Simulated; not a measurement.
**Mg11Ti5: levels at named points**

Aim: the gap, band edges and levels at named points of Mg11Ti5.

Method: DFT PBEsol, scalar-relativistic, plane waves, PAW.

That is the level of the relaxation; later steps name their own.

## Step 1: The starting structure

It takes space group P1 (No. 1, triclinic). The conventional cell has a = 6.242 Å, b = 6.242 Å, c = 10.135 Å, α = 90.00°, β = 90.00°, γ = 120.00°. Ti (site symmetry 1) has 8 Mg at 3.11 to 3.12 Å and 4 Ti at 3.11 to 3.12 Å as nearest neighbours. Ti (site symmetry 1) is surrounded by 10 Mg at 3.11 to 3.12 Å and 2 Ti at 3.11 Å. Mg (site symmetry 1) is surrounded by 7 Mg at 3.11 to 3.12 Å and 5 Ti at 3.11 to 3.12 Å. Mg (site symmetry 1) is surrounded by 3 Ti at 3.11 to 3.12 Å and 9 Mg at 3.11 to 3.12 Å. Ti (site symmetry 1) has 3 Ti at 3.11 to 3.12 Å and 9 Mg at 3.11 to 3.12 Å as nearest neighbours. Mg (site symmetry 1) is surrounded by 6 Mg at 3.11 to 3.12 Å and 6 Ti at 3.11 to 3.12 Å. Mg (site symmetry 1) is surrounded by 8 Mg at 3.11 to 3.12 Å and 4 Ti at 3.11 to 3.12 Å. Only part of the 16 independent sites is listed.

Structure file:

```cif
data_structure
_symmetry_space_group_name_H-M 'P 1'
_symmetry_Int_Tables_number 1
_cell_length_a 6.2424
_cell_length_b 6.2424
_cell_length_c 10.1345
_cell_angle_alpha 90.000
_cell_angle_beta 90.000
_cell_angle_gamma 120.000
_cell_volume 342.01
loop_
_atom_site_label
_atom_site_type_symbol
_atom_site_fract_x
_atom_site_fract_y
_atom_site_fract_z
_atom_site_occupancy
Ti1 Ti 0.16667 0.33333 0.37500 1
Ti2 Ti 0.16667 0.33333 0.87500 1
Mg1 Mg 0.66667 0.33333 0.37500 1
Mg2 Mg 0.66667 0.33333 0.87500 1
Ti3 Ti 0.16667 0.83333 0.37500 1
Mg3 Mg 0.16667 0.83333 0.87500 1
Mg4 Mg 0.66667 0.83333 0.37500 1
Mg5 Mg 0.66667 0.83333 0.87500 1
Mg6 Mg 0.33333 0.16667 0.12500 1
Mg7 Mg 0.33333 0.16667 0.62500 1
Ti4 Ti 0.83333 0.16667 0.12500 1
Mg8 Mg 0.83333 0.16667 0.62500 1
Ti5 Ti 0.33333 0.66667 0.12500 1
Mg9 Mg 0.33333 0.66667 0.62500 1
Mg10 Mg 0.83333 0.66667 0.12500 1
Mg11 Mg 0.83333 0.66667 0.62500 1
```

## Step 2: Probe: one point at the start

Input file input.yaml:

```yaml
crystal:
  lattice:
    - [3.12120012, -5.40607718, 0.0]
    - [-6.24240023, 0.0, 0.0]
    - [0.0, 0.0, -10.1345396]
  atoms:
    - { symbol: Ti, position: [0.16666667, 0.33333333, 0.375] }
    - { symbol: Ti, position: [0.16666667, 0.33333333, 0.875] }
    - { symbol: Mg, position: [0.66666667, 0.33333333, 0.375] }
    - { symbol: Mg, position: [0.66666667, 0.33333333, 0.875] }
    - { symbol: Ti, position: [0.16666667, 0.83333333, 0.375] }
    - { symbol: Mg, position: [0.16666667, 0.83333333, 0.875] }
    - { symbol: Mg, position: [0.66666667, 0.83333333, 0.375] }
    - { symbol: Mg, position: [0.66666667, 0.83333333, 0.875] }
    - { symbol: Mg, position: [0.33333333, 0.16666667, 0.125] }
    - { symbol: Mg, position: [0.33333333, 0.16666667, 0.625] }
    - { symbol: Ti, position: [0.83333333, 0.16666667, 0.125] }
    - { symbol: Mg, position: [0.83333333, 0.16666667, 0.625] }
    - { symbol: Ti, position: [0.33333333, 0.66666667, 0.125] }
    - { symbol: Mg, position: [0.33333333, 0.66666667, 0.625] }
    - { symbol: Mg, position: [0.83333333, 0.66666667, 0.125] }
    - { symbol: Mg, position: [0.83333333, 0.66666667, 0.625] }
basis:
  ecutwfc: 420
kpoints:
  mp_grid: { grid: [3, 3, 2] }
hamiltonian:
  xc: pbesol
scf:
  occupations: { method: gaussian, width: 0.1 }
output:
  forces: true
  stress: true
  eigenvalues: true
```

Command:

```
dft run input.yaml --threads 4 --pin off --max-ram 10240MiB --backend cpu --events-out ev --progress --plain --runs-dir out
```

Standard output:

```text
[... 33 lines left out ...]
SCF 1 converged in 8 iterations: F = -33398.400415 eV  dr2 = 2.52e-8
SCF converged after 8 iterations
Free energy (F): -33398.400415 eV
Harris-Foulkes:  -33398.400415 eV  (|F-HF|=1.66e-8)
Internal energy: -33398.292864 eV  (E = F + TS)
E sigma→0 (E₀):  -33398.346639 eV
Entropy (-TS):   -0.107551 eV (-6.722 meV/atom)
Fermi energy:    7.219725 eV
--- Per-component energies (eV) ---
  E_band       = -4839.465027
  E_kinetic    = 2168.218997
  E_local      = -22283.511502  (includes V_loc(G=0)·N_el)
  E_nonlocal   = 1111.773206
  E_hartree    = 8152.156397
  E_xc         = -785.631812
  E_vxc        = -998.916568  (∫ρ·V_xc dr)
  E_paw        = -8203.417509  (= ΣΔE_a)
  E_vpaw       = -1141.341359  (= ΣTr[D̂ρ^β])
  E_aug_tail   = 0.000554  (compensation charges beyond the density's cutoff)
  E_ewald      = -13559.225601
  E_core_change = 1.344407  (= ΣΔE_core)
  E_smearing   = -0.107551  (= −TS)
  E_closure    = -0.000000  (closes the sum)
  Σ components = -33398.400415   (vs F -33398.400415, Δ=0.00e0)
--- Forces (eV/Å), atoms counted from 1 ---
  atom   1  Ti    -0.34409696     0.05843224     0.64247570
  atom   2  Ti    -0.36000748     0.27144872    -0.70779660
  atom   3  Mg     0.16904962     0.08320342     0.18179849
  atom   4  Mg     0.25540272     0.02472715    -0.20899547
  atom   5  Ti     0.27169156    -0.33913944     0.70859922
  atom   6  Mg     0.05087439    -0.21070507    -0.18857724
  atom   7  Mg    -0.17171692     0.12069211     0.35216611
  atom   8  Mg    -0.25784587     0.08694588    -0.37363549
  atom   9  Mg    -0.12909381     0.34929395    -0.18559477
  atom  10  Mg    -0.07937852     0.29062497     0.14224865
  atom  11  Ti     0.11827629    -0.98686306    -0.13347384
  atom  12  Mg     0.05116803    -0.29618642     0.02631989
  atom  13  Ti     0.58483109     0.61311302    -0.42191826
  atom  14  Mg     0.08672107     0.24500261     0.16033512
  atom  15  Mg    -0.18859846    -0.12532808    -0.14161575
  atom  16  Mg    -0.05726993    -0.18527483     0.14766493
  max |Σ_I F_I| component: 1.28e-5 eV/Å
--- Stress (GPa, compression-positive) ---
       -3.335442      -0.520711      -0.291761
       -0.520711      -3.445684       0.164562
       -0.291761       0.164562      -4.679347
  P = ⅓ Tr σ = -3.8202 GPa (-38.202 kbar)
--- Band table (eV; the first three rows and the last of 10) ---
  k-point 0: bands = ["-68.3527", "-68.1303", "-67.8882", "-67.8807", "-67.8786", "-67.8766", "-67.7936", "-67.6898", "-67.6761", "-67.5215", "-67.4555", "-49.6130", "-49.6092", "-49.5955", "-49.5689", "-49.5296", "-35.3070", "-35.3025", "-35.2771", "-35.0888", "-35.0740", "-35.0585", "-34.8574", "-34.8524", "-34.8445", "-34.8413", "-34.8394", "-34.8347", "-34.8256", "-34.8222", "-34.8056", "-34.7947", "-34.7854", "-34.7840", "-34.7592", "-34.7422", "-34.7083", "-34.6621", "-34.6417", "-34.6287", "-34.6263", "-34.6037", "-34.5887", "-34.4834", "-34.4724", "-34.4353", "-34.4205", "-34.4013", "-34.3725", "-26.0390", "-26.0139", "-25.9994", "-25.9982", "-25.9852", "-25.9732", "-25.9708", "-25.9534", "-25.9421", "-25.9190", "-25.8936", "-25.8586", "-25.8067", "-25.7854", "-25.7556", "0.6092", "2.1348", "2.2271", "4.9362", "5.0553", "5.2050", "5.3921", "5.5999", "5.6992", "5.7254", "5.8496", "5.8941", "6.0779", "6.1903", "6.2084", "6.3334", "6.3891", "6.6229", "6.7347", "6.8136", "6.8813", "7.0576", "7.1163", "7.1422", "7.2532", "7.3672", "7.6655", "7.7267", "8.0650", "8.2574", "8.3219", "8.4311", "8.4733", "8.6621", "8.8574", "8.8747", "8.9401", "9.0224"]
  k-point 1: bands = ["-68.3527", "-68.1303", "-67.8882", "-67.8807", "-67.8786", "-67.8766", "-67.7936", "-67.6898", "-67.6761", "-67.5215", "-67.4555", "-49.6130", "-49.6092", "-49.5955", "-49.5689", "-49.5296", "-35.3070", "-35.3025", "-35.2771", "-35.0888", "-35.0740", "-35.0585", "-34.8574", "-34.8524", "-34.8445", "-34.8413", "-34.8394", "-34.8347", "-34.8256", "-34.8222", "-34.8056", "-34.7947", "-34.7854", "-34.7840", "-34.7591", "-34.7422", "-34.7083", "-34.6621", "-34.6417", "-34.6287", "-34.6263", "-34.6037", "-34.5887", "-34.4834", "-34.4724", "-34.4353", "-34.4206", "-34.4013", "-34.3725", "-26.0390", "-26.0139", "-25.9995", "-25.9983", "-25.9852", "-25.9732", "-25.9708", "-25.9534", "-25.9421", "-25.9190", "-25.8935", "-25.8586", "-25.8068", "-25.7854", "-25.7556", "0.8134", "1.2616", "3.8208", "3.8997", "5.0848", "5.2024", "5.3525", "5.4791", "5.5859", "5.6338", "5.7161", "5.7789", "5.8509", "5.9844", "6.1552", "6.3981", "6.4899", "6.7719", "6.8707", "7.0331", "7.0458", "7.0810", "7.2294", "7.3100", "7.4523", "7.5703", "7.6547", "7.7982", "7.9411", "8.2286", "8.3378", "8.4389", "8.5075", "8.6859", "8.8592", "8.8713", "8.9971", "9.0572"]
  k-point 2: bands = ["-68.3527", "-68.1303", "-67.8881", "-67.8805", "-67.8788", "-67.8766", "-67.7936", "-67.6898", "-67.6761", "-67.5215", "-67.4555", "-49.6097", "-49.6084", "-49.5996", "-49.5679", "-49.5307", "-35.3065", "-35.3024", "-35.2771", "-35.0892", "-35.0736", "-35.0585", "-34.8534", "-34.8507", "-34.8452", "-34.8423", "-34.8392", "-34.8344", "-34.8267", "-34.8249", "-34.8061", "-34.7936", "-34.7872", "-34.7836", "-34.7591", "-34.7419", "-34.7082", "-34.6625", "-34.6416", "-34.6288", "-34.6258", "-34.6037", "-34.5887", "-34.4838", "-34.4727", "-34.4353", "-34.4208", "-34.4014", "-34.3725", "-26.0373", "-26.0107", "-26.0005", "-25.9950", "-25.9853", "-25.9617", "-25.9567", "-25.9415", "-25.9315", "-25.9159", "-25.8746", "-25.8598", "-25.8364", "-25.7980", "-25.7921", "1.1906", "2.6762", "2.7586", "2.8928", "4.1253", "4.2939", "4.4914", "4.5993", "5.5057", "5.7231", "5.7714", "5.8506", "6.1237", "6.4190", "6.7212", "6.7386", "6.8992", "6.9858", "7.0244", "7.1133", "7.2428", "7.3211", "7.3944", "7.5220", "7.6181", "7.7213", "7.8525", "7.9278", "8.1047", "8.1683", "8.3761", "8.4054", "8.4908", "8.6652", "8.7625", "8.8383", "8.9741", "9.0896"]
  k-point 9: bands = ["-68.3527", "-68.1303", "-67.8881", "-67.8807", "-67.8786", "-67.8766", "-67.7936", "-67.6898", "-67.6761", "-67.5215", "-67.4555", "-49.6098", "-49.6083", "-49.5996", "-49.5689", "-49.5295", "-35.3066", "-35.3023", "-35.2771", "-35.0891", "-35.0737", "-35.0585", "-34.8567", "-34.8514", "-34.8445", "-34.8408", "-34.8379", "-34.8346", "-34.8261", "-34.8249", "-34.8061", "-34.7944", "-34.7854", "-34.7839", "-34.7592", "-34.7422", "-34.7082", "-34.6628", "-34.6416", "-34.6288", "-34.6259", "-34.6039", "-34.5887", "-34.4838", "-34.4727", "-34.4353", "-34.4205", "-34.4013", "-34.3725", "-26.0374", "-26.0142", "-26.0001", "-25.9975", "-25.9850", "-25.9710", "-25.9569", "-25.9432", "-25.9344", "-25.9178", "-25.8918", "-25.8589", "-25.8349", "-25.7973", "-25.7561", "1.3796", "1.8430", "3.0300", "3.5289", "4.2934", "4.3782", "4.6033", "4.6922", "4.9863", "5.0949", "5.7036", "5.8688", "6.2484", "6.3541", "6.5296", "6.7587", "6.9414", "7.0001", "7.0222", "7.0886", "7.1834", "7.2088", "7.2817", "7.5013", "7.6536", "7.8725", "7.9593", "8.0286", "8.1456", "8.2306", "8.3944", "8.4380", "8.5768", "8.7799", "8.8682", "8.9305", "9.0088", "9.1212"]
```

Wall time 6.7 s (4 threads of Intel Xeon Platinum 8375C at 2.90GHz (Ice Lake), shared host); peak memory 1.1 GiB.

The probe gives pressure -3.8 GPa, largest force 1.00 eV/Å, gap on this mesh none (metal). Stress or forces are large, so a loose relaxation on a coarse mesh comes first.

(Continued in part 2 of 4.)
